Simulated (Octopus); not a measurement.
# TlF (SMILES [F][Tl]), step by step, part 2 of 4

Octopus 16.4. Earlier steps stand in the parts before.

## (3) Energy and gradient at PBE (scalar, in the pseudopotentials, hgh_lda potentials, box margin 4 angstrom, extra states 0, grid spacing 0.13 angstrom, mix field default) (run 2)

The run is started by

```console
$ OMP_NUM_THREADS=1 octopus > gs.log
```

Standard output:

```text
Version                : 16.4
************************** Calculation Mode **************************
Input: [CalculationMode = gs]
Input: [SpinComponents = unpolarized]
******************************* Space ********************************
Octopus will run in 3 dimension(s).
Octopus will treat the system as periodic in 0 dimension(s).
Input: [AllElectronType = no]
Input: [PseudopotentialSet = hgh_lda]
Reading Coordinates from Coordinates block
****************************** Species *******************************
  Species 'F'
    type             : pseudopotential
    file format      : HGH
    valence charge   : 7.0
    atomic number    :   9
    form on file     : kleinman-bylander
    lmax             : 1
    llocal           : -1
    projectors per l : 3
    total projectors : 6
    application form : kleinman-bylander
    orbitals         :  4
    bound orbitals   :  4
  Species 'Tl'
    type             : pseudopotential
    file format      : HGH
    valence charge   : 3.0
    atomic number    :  81
    form on file     : kleinman-bylander
    lmax             : 2
    llocal           : -1
    projectors per l : 3
    total projectors : 9
    application form : kleinman-bylander
    orbitals         :  4
    bound orbitals   :  4
***************************** Symmetries *****************************
Symmetry elements : (Cinf) (sigma)
Symmetry group    : Cinfv
Input: [CurvMethod = curv_affine]
Input: [DerivativesStencil = stencil_star]
Input: [SmearingFunction = semiconducting]
Input: [SymmetrizeDensity = no]
******************************* States *******************************
Total electronic charge  =       10.000
Number of states         =        5
States block-size        =        4
************************** Parallelization ***************************
Info: Octopus will run in *serial*
******************************** Grid ********************************
Simulation Box:
  Type = minimum
  Radius  [A] =   4.000
Main mesh:
  Spacing [A] = ( 0.130, 0.130, 0.130)    volume/point [A^3] =      0.00220
  # inner mesh =     168629
  # total mesh =     225845
  Grid Cutoff [eV] =  2225.030333    Grid Cutoff [Ry] =   163.536727
Input: [StatesPack = yes]
** Warning:
**   The XCFunctional that you selected does not match the one used
**   to generate the pseudopotentials.
Input: [StatesOrthogonalization = cholesky_serial]
**************************** Theory Level ****************************
Input: [TheoryLevel = kohn_sham]
Exchange-correlation:
  Exchange
    Perdew, Burke & Ernzerhof (GGA)
  Correlation
    Perdew, Burke & Ernzerhof (GGA)
****************************** Hartree *******************************
Input: [DressedOrbitals = no]
The chosen Poisson solver is 'interpolating scaling functions'
Input: [FilterPotentials = filter_TS]
Info: Pseudopotential for F
  Radii for localized parts:
    local part     =  0.5 A
    non-local part =  0.6 A
    orbitals       =  3.5 A
Info: Pseudopotential for Tl
  Radii for localized parts:
    local part     =  1.3 A
    non-local part =  2.9 A
    orbitals       =  7.0 A
Input: [RelativisticCorrection = non_relativistic]
Input: [DFTULevel = dft_u_none]
Input: [MagneticConstrain = 0]
****************** Approximate memory requirements *******************
Mesh
  global  :       1.7 MiB
  local   :       6.9 MiB
  total   :       8.6 MiB
States
  real    :       8.6 MiB (par_kpoints + par_states + par_domains)
  complex :      17.2 MiB (par_kpoints + par_states + par_domains)
Info: Generating external potential
      done.
Input: [InteractionTiming = timing_exact]
Info: Octopus initialization completed.
Info: Starting calculation mode.
Info: Allocating ground state wave-functions
      Block       1 contains       4 states:       1 -       4
      Block       2 contains       1 states:       5 -       5
Info: Ground-state allocation done.
Info: Could not find 'restart/gs' directory for restart.
Info: No restart information will be read.
** Warning:
**   Unable to read wavefunctions.
**   Starting from scratch!
**************************** Eigensolver *****************************
Input: [Eigensolver = cg]
Input: [Preconditioner = pre_filter]
Input: [PreconditionerFilterFactor = 0.5000]
Input: [SubspaceDiagonalization = standard]
Input: [MixField = potential] (what to mix during SCF cycles)
Input: [MixingScheme = broyden]
Info: Mixing uses    4 steps and restarts after   20 steps.
Input: [LCAOStart = lcao_states]
Input: [LCAOScaleFactor = 1.000]
Input: [LCAOMaximumOrbitalRadius = 10.58 A]
Info: Double-precision storage for     3 extra orbitals will be allocated.
Info: Unnormalized total charge =      9.978807
Info: Renormalized total charge =     10.000000
Info: Setting up Hamiltonian.
Info: Performing initial LCAO calculation with      8 orbitals.
Info: Getting Hamiltonian matrix elements.
Eigenvalues [eV]
 #st  Spin   Eigenvalue      Occupation
   1   --   -31.300549       2.000000
   2   --   -13.107391       2.000000
   3   --   -11.944512       2.000000
   4   --   -11.944512       2.000000
   5   --    -8.702119       2.000000
Info: Ground-state restart information will be written to 'restart/gs'.
Info: SCF using real wavefunctions.
Info: Starting SCF iteration.
*********************** SCF CYCLE ITER #    1 ************************
 etot  = -8.29061996E+02 abs_ev   =  8.56E-01 rel_ev   =  5.53E-03
 ediff =        3.05E+01 abs_dens =  1.58E+00 rel_dens =  1.58E-01
Converged eigenvectors: 0
#  State  Eigenvalue [eV]  Occupation    Error
      1      -31.473715    2.000000   ( 8.9E-02)
      2      -13.202946    2.000000   ( 3.5E-02)
      3      -11.977275    2.000000   ( 2.8E-02)
      4      -11.977275    2.000000   ( 2.8E-02)
      5       -8.796056    2.000000   ( 4.9E-02)
                                                                     ^
*********************** SCF CYCLE ITER #    2 ************************
 etot  = -7.47304266E+02 abs_ev   =  3.25E+01 rel_ev   =  2.66E-01
 ediff =        3.00E+00 abs_dens =  7.54E-01 rel_dens =  7.54E-02
Converged eigenvectors: 0
#  State  Eigenvalue [eV]  Occupation    Error
      1      -27.134886    2.000000   ( 1.9E-02)
      2      -10.820124    2.000000   ( 9.0E-02)
      3       -7.870138    2.000000   ( 4.1E-02)
      4       -7.870138    2.000000   ( 4.1E-02)
      5       -7.459467    2.000000   ( 4.9E-02)
                                                                     ^
[eigenvalue tables of the cycles between left out]
*********************** SCF CYCLE ITER #    3 ************************
 etot  = -6.98364698E+02 abs_ev   =  1.17E+01 rel_ev   =  1.06E-01
 ediff =        1.80E+00 abs_dens =  5.75E-01 rel_dens =  5.75E-02
*********************** SCF CYCLE ITER #    4 ************************
 etot  = -7.44264565E+02 abs_ev   =  1.60E+01 rel_ev   =  1.26E-01
 ediff =        1.69E+00 abs_dens =  4.93E-01 rel_dens =  4.93E-02
*********************** SCF CYCLE ITER #    5 ************************
 etot  = -7.32580038E+02 abs_ev   =  7.31E+00 rel_ev   =  6.13E-02
 ediff =        4.29E-01 abs_dens =  1.27E-01 rel_dens =  1.27E-02
*********************** SCF CYCLE ITER #    6 ************************
 etot  = -7.17477286E+02 abs_ev   =  5.18E+00 rel_ev   =  4.54E-02
 ediff =        5.55E-01 abs_dens =  1.57E-01 rel_dens =  1.57E-02
*********************** SCF CYCLE ITER #    7 ************************
 etot  = -7.20566399E+02 abs_ev   =  1.64E+00 rel_ev   =  1.42E-02
 ediff =        1.14E-01 abs_dens =  3.40E-02 rel_dens =  3.40E-03
*********************** SCF CYCLE ITER #    8 ************************
 etot  = -7.20591093E+02 abs_ev   =  1.11E-01 rel_ev   =  9.58E-04
 ediff =        9.07E-04 abs_dens =  4.39E-03 rel_dens =  4.39E-04
*********************** SCF CYCLE ITER #    9 ************************
 etot  = -7.21512154E+02 abs_ev   =  3.15E-01 rel_ev   =  2.71E-03
 ediff =        3.38E-02 abs_dens =  9.78E-03 rel_dens =  9.78E-04
*********************** SCF CYCLE ITER #   10 ************************
 etot  = -7.21237359E+02 abs_ev   =  1.38E-01 rel_ev   =  1.19E-03
 ediff =        1.01E-02 abs_dens =  2.83E-03 rel_dens =  2.83E-04
*********************** SCF CYCLE ITER #   11 ************************
 etot  = -7.21150114E+02 abs_ev   =  1.63E-02 rel_ev   =  1.40E-04
 ediff =        3.21E-03 abs_dens =  1.20E-03 rel_dens =  1.20E-04
*********************** SCF CYCLE ITER #   12 ************************
 etot  = -7.21054235E+02 abs_ev   =  2.09E-02 rel_ev   =  1.81E-04
 ediff =        3.52E-03 abs_dens =  1.13E-03 rel_dens =  1.13E-04
*********************** SCF CYCLE ITER #   13 ************************
 etot  = -7.21027705E+02 abs_ev   =  1.41E-03 rel_ev   =  1.22E-05
 ediff =        9.75E-04 abs_dens =  4.23E-04 rel_dens =  4.23E-05
*********************** SCF CYCLE ITER #   14 ************************
 etot  = -7.21053724E+02 abs_ev   =  1.01E-02 rel_ev   =  8.72E-05
 ediff =        9.56E-04 abs_dens =  2.62E-04 rel_dens =  2.62E-05
*********************** SCF CYCLE ITER #   15 ************************
 etot  = -7.21059387E+02 abs_ev   =  1.22E-04 rel_ev   =  1.05E-06
 ediff =        2.08E-04 abs_dens =  8.13E-05 rel_dens =  8.13E-06
*********************** SCF CYCLE ITER #   16 ************************
 etot  = -7.21055309E+02 abs_ev   =  1.55E-03 rel_ev   =  1.34E-05
 ediff =        1.50E-04 abs_dens =  3.90E-05 rel_dens =  3.90E-06
*********************** SCF CYCLE ITER #   17 ************************
 etot  = -7.21053657E+02 abs_ev   =  4.69E-04 rel_ev   =  4.04E-06
 ediff =        6.07E-05 abs_dens =  1.95E-05 rel_dens =  1.95E-06
*********************** SCF CYCLE ITER #   18 ************************
 etot  = -7.21053931E+02 abs_ev   =  6.35E-05 rel_ev   =  5.47E-07
 ediff =        1.01E-05 abs_dens =  5.29E-06 rel_dens =  5.29E-07
Converged eigenvectors: 0
#  State  Eigenvalue [eV]  Occupation    Error
      1      -26.320465    2.000000   ( 7.8E-07)
      2      -10.498504    2.000000   ( 4.8E-07)
      3       -7.117910    2.000000   ( 2.5E-07)
      4       -7.117910    2.000000   ( 2.5E-07)
      5       -6.966227    2.000000   ( 3.6E-07)
                                                                     ^
*********************** SCF CYCLE ITER #   19 ************************
 etot  = -7.21053661E+02 abs_ev   =  1.19E-04 rel_ev   =  1.02E-06
 ediff =        9.89E-06 abs_dens =  2.78E-06 rel_dens =  2.78E-07
Converged eigenvectors: 0
#  State  Eigenvalue [eV]  Occupation    Error
      1      -26.320450    2.000000   ( 5.2E-07)
      2      -10.498496    2.000000   ( 3.2E-07)
      3       -7.117897    2.000000   ( 1.3E-07)
      4       -7.117897    2.000000   ( 1.3E-07)
      5       -6.966217    2.000000   ( 1.8E-07)
                                                                     ^
Info: SCF converged in   19 iterations
** Warning:
**   Some of the states are not fully converged!
Info: Number of matrix-vector products:       1626
Octopus emitted 3 warnings.
```

Wall time 12 s (1 thread of AMD EPYC 9R45 (Zen 5), shared host); peak memory 0.16 GiB.

Runs 3 to 7 aren't shown in full; the table further down has their settings and results.

[end of part 2 of 4]
